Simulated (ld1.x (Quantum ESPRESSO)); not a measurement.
**A TM potential for holmium, from input to tests**

Aim: build the potential from the settings below, then test how well it stands in for the atom: other configurations, scattering, ghost states and the plane-wave cutoff that it needs.

Method: ld1.x (Quantum ESPRESSO) 7.5, PBE, scalar-relativistic.

## Step 1: Settings

Typed settings, in words:

```
element                        : holmium (Ho, Z = 67)
type                           : norm-conserving Troullier–Martins (Kleinman–Bylander form)
frozen core                    : [Kr]
valence charge                 : 31
reference configuration        : 4d10 4f11 5s2 5p6 5d0 6s2 6p0
partial waves                  : 5s (bound): rc 1.50 bohr; 5p (bound): rc 1.85 bohr; 4d (bound): rc 0.60 bohr; 4f (bound): rc 0.65 bohr
occupied shells without a wave : 6s
local potential                : all-electron potential smoothed inside 0.45 bohr (lloc = -1)
core correction                : a·sin(br)/r model core inside 0.40 bohr
```

## Step 2: Generating the potential

Input file Ho.in:

```
 &input
   title='Ho', zed=67., rel=1, dft='PBE', iswitch=3,
   config='[Xe] 4f11 5d0 6s2 6p0',
   nld=4, rlderiv=2.00, eminld=-14.0, emaxld=5.0, deld=0.04
 /
 &inputp
   pseudotype=2, tm=.true., lloc=-1, rcloc=0.45,
   nlcc=.true., rcore=0.40,
   file_pseudopw='Ho.UPF', file_wfcaegen='ae.wfc', file_wfcncgen='nc.wfc', file_beta='beta', file_chi='chi'
 /
4
5S  1  0   2.00   0.00  1.50  1.50  0.0
5P  2  1   6.00   0.00  1.85  1.85  0.0
4D  3  2  10.00   0.00  0.60  0.60  0.0
4F  4  3  11.00   0.00  0.65  0.65  0.0
 &test
   configts(1)='4d10 4f11 5s2 5p6 5d0 6s2 6p0'
 /
```

Launch:

```sh
$ ld1.x < Ho.in > Ho.out
```

The output, Ho.out (without the banner and most projector matrices):

```text
     Program LD1 v.7.5
     --------------------------- All-electron run ----------------------------

     Ho
     scalar relativistic calculation

     atomic number is 67.00
     dft =PBE   lsd =0 sic =0 latt =0  beta=0.20 tr2=1.0E-14
     Exchange-correlation= PBE
                           (   1   4   3   4   0   0   0)
     mesh =1265 r(mesh) =  99.01857 a.u. xmin = -7.00 dx = 0.01250
     1 Ry =  13.60569312 eV, c = 137.03599908

     n l     nl                  e(Ry)          e(Ha)          e(eV)
     1 0     1S 1( 2.00)     -4079.2450     -2039.6225    -55500.9551
     2 0     2S 1( 2.00)      -682.3114      -341.1557     -9283.3201
     2 1     2P 1( 6.00)      -604.4129      -302.2064     -8223.4560
     3 0     3S 1( 2.00)      -152.3901       -76.1951     -2073.3734
     3 1     3P 1( 6.00)      -128.5900       -64.2950     -1749.5567
     4 0     4S 1( 2.00)       -30.0998       -15.0499      -409.5280
     4 1     4P 1( 6.00)       -22.2694       -11.1347      -302.9907
     3 2     3D 1(10.00)       -98.4148       -49.2074     -1339.0017
     5 0     5S 1( 2.00)        -3.7025        -1.8513       -50.3753
     5 1     5P 1( 6.00)        -1.9011        -0.9505       -25.8656
     4 2     4D 1(10.00)       -11.6975        -5.8488      -159.1532
     4 3     4F 1(11.00)        -0.2309        -0.1155        -3.1421
     5 2     5D 1( 0.00)        -0.0766        -0.0383        -1.0416
     6 0     6S 1( 2.00)        -0.2784        -0.1392        -3.7880
     6 1     6P 1( 0.00)        -0.0843        -0.0421        -1.1463

     final scf error:  9.4E-15 reached in  24 iterations

     Etot =  -25232.704068 Ry,  -12616.352034 Ha, -343308.428208 eV

     Ekin =   27292.082600 Ry,   13646.041300 Ha,  371327.700541 eV
     Encl =  -61840.447780 Ry,  -30920.223890 Ha, -841382.155079 eV
     Eh   =    9856.161961 Ry,    4928.080980 Ha,  134099.915006 eV
     Exc  =    -540.500848 Ry,    -270.250424 Ha,   -7353.888677 eV

     normalization and overlap integrals

     s(1S/1S) =  1.000000  <r> =   0.0207  <r2> =    0.0006  r(max) =   0.0132
     s(2S/2S) =  1.000000  <r> =   0.0881  <r2> =    0.0092  r(max) =   0.0749
     s(2P/2P) =  1.000000  <r> =   0.0781  <r2> =    0.0074  r(max) =   0.0605
     s(3S/3S) =  1.000000  <r> =   0.2298  <r2> =    0.0604  r(max) =   0.2113
     s(3P/3P) =  1.000000  <r> =   0.2289  <r2> =    0.0607  r(max) =   0.2086
     s(4S/4S) =  1.000000  <r> =   0.5188  <r2> =    0.3038  r(max) =   0.4821
     s(4P/4P) =  1.000000  <r> =   0.5501  <r2> =    0.3443  r(max) =   0.5068
     s(3D/3D) =  1.000000  <r> =   0.2079  <r2> =    0.0507  r(max) =   0.1687
     s(5S/5S) =  1.000000  <r> =   1.2768  <r2> =    1.8375  r(max) =   1.1420
     s(5P/5P) =  1.000000  <r> =   1.5214  <r2> =    2.6430  r(max) =   1.2941
     s(4D/4D) =  1.000000  <r> =   0.5964  <r2> =    0.4131  r(max) =   0.5261
     s(4F/4F) =  1.000001  <r> =   0.8561  <r2> =    1.0316  r(max) =   0.5261
     s(5D/5D) =  1.000000  <r> =   3.5967  <r2> =   16.9538  r(max) =   2.1071
     s(6S/6S) =  1.000000  <r> =   4.0657  <r2> =   18.8738  r(max) =   3.4308
     s(6P/6P) =  1.000000  <r> =   5.9222  <r2> =   40.6555  r(max) =   4.7484

     ------------------------ End of All-electron run ------------------------

     --------------------- Generating NC pseudopotential ---------------------

      Generating local potential from pseudized AE potential:
      Matching radius rcloc =   0.4500

      Local pseudo, rcloc= 0.447 Estimated cut-off energy=   121.16 Ry

      Computing core charge for nlcc:

       r > 0.40 : true rho core
       r < 0.40 : rho core = a sin(br)/r    a=  72.07  b=   5.36

      Integrated core pseudo-charge :  14.13

      Wfc   5S  rcut= 1.485  Using Troullier-Martins method

      Wfc   5P  rcut= 1.859  Using Troullier-Martins method

      Wfc   4D  rcut= 0.604  Using Troullier-Martins method

      Wfc   4F  rcut= 0.651  Using Troullier-Martins method

     ------------------- End of pseudopotential generation -------------------

     [... the all-electron block is printed once more ...]


     Computing logarithmic derivative in   1.99188

       Warning: n=3, l=1 expected 1 nodes, found 2
       Setting wfc to zero for this iteration
       (This warning will only be printed once per wavefunction)

     Computing logarithmic derivative in   1.99188
     Computing the partial wave expansion
     R is outside the sphere for l=    0 j= 0.00
     R is outside the sphere for l=    1 j= 0.00
     R is outside the sphere for l=    2 j= 0.00
     R is outside the sphere for l=    3 j= 0.00

     ---------------------- Testing the pseudopotential ----------------------

     Ho
     scalar relativistic calculation

     atomic number is 67.00   valence charge is 31.00
     dft =PBE   lsd =0 sic =0 latt =0  beta=0.20 tr2=1.0E-14
     mesh =1265 r(mesh) =  99.01857 xmin = -7.00 dx = 0.01250

     n l     nl             e AE (Ry)        e PS (Ry)    De AE-PS (Ry)
     3 2     4D   1(10.00)      -11.69754      -11.69783        0.00028
     4 3     4F   1(11.00)       -0.23094       -0.22973       -0.00121
     1 0     5S   1( 2.00)       -3.70252       -3.70254        0.00002
     2 1     5P   1( 6.00)       -1.90109       -1.90110        0.00001
     4 2     5D   1( 0.00)       -0.07655       -0.07988        0.00332
     2 0     6S   1( 2.00)       -0.27842       -0.28052        0.00210
     3 1     6P   1( 0.00)       -0.08425       -0.08425        0.00000

     eps = 4.6E-15  iter = 15

     Etot =  -25232.704068 Ry,  -12616.352034 Ha, -343308.428208 eV
     Etotps = -1053.256454 Ry,    -526.628227 Ha,  -14330.284088 eV

     Ekin =     803.102178 Ry,     401.551089 Ha,   10926.761787 eV
     Encl =   -2713.549806 Ry,   -1356.774903 Ha,  -36919.725936 eV
     Ehrt =     887.902062 Ry,     443.951031 Ha,   12080.522981 eV
     Ecxc =    -129.102608 Ry,     -64.551304 Ha,   -1756.530469 eV
     (Ecc =     -40.612931 Ry,     -20.306466 Ha,    -552.567077 eV)
     Epseu=      98.391720 Ry,      49.195860 Ha,    1338.687549 eV

     ---------------------- End of pseudopotential test ----------------------
```

Wall time 4.4 s (1 thread of Intel Xeon 6975P-C, shared host). This counts the later configuration tests of the new file too.

Partial waves on a coarse radial grid (AE all-electron, PS pseudo):

```csv
r (bohr),4d AE,4d PS,4f AE,4f PS
0.093,-0.6817,0.0429,0.0780,0.0234
0.185,-0.6131,0.2844,0.3920,0.2545
0.278,0.2809,0.7215,0.7426,0.7043
0.370,1.0320,1.1506,0.9770,1.0219
0.463,1.3897,1.4025,1.0850,1.1104
0.555,1.4300,1.4301,1.0977,1.0999
0.648,1.2976,1.2976,1.0550,1.0550
0.740,1.0994,1.0994,0.9857,0.9857
0.833,0.8906,0.8906,0.9053,0.9053
0.925,0.7033,0.7033,0.8248,0.8248
1.018,0.5436,0.5436,0.7471,0.7471
1.110,0.4157,0.4157,0.6759,0.6759
1.203,0.3139,0.3139,0.6103,0.6103
1.295,0.2360,0.2360,0.5517,0.5517
1.388,0.1759,0.1759,0.4984,0.4984
1.480,0.1309,0.1309,0.4512,0.4512
1.573,0.0968,0.0968,0.4086,0.4086
1.665,0.0716,0.0716,0.3709,0.3709
1.758,0.0527,0.0527,0.3368,0.3368
1.850,0.0388,0.0388,0.3067,0.3067
1.943,0.0284,0.0284,0.2795,0.2795
2.035,0.0209,0.0209,0.2554,0.2554
2.128,0.0153,0.0153,0.2335,0.2335
2.220,0.0112,0.0112,0.2141,0.2141
2.313,0.0082,0.0082,0.1965,0.1965
2.405,0.0060,0.0060,0.1808,0.1808
```

(Part 1 of 2 ends here.)
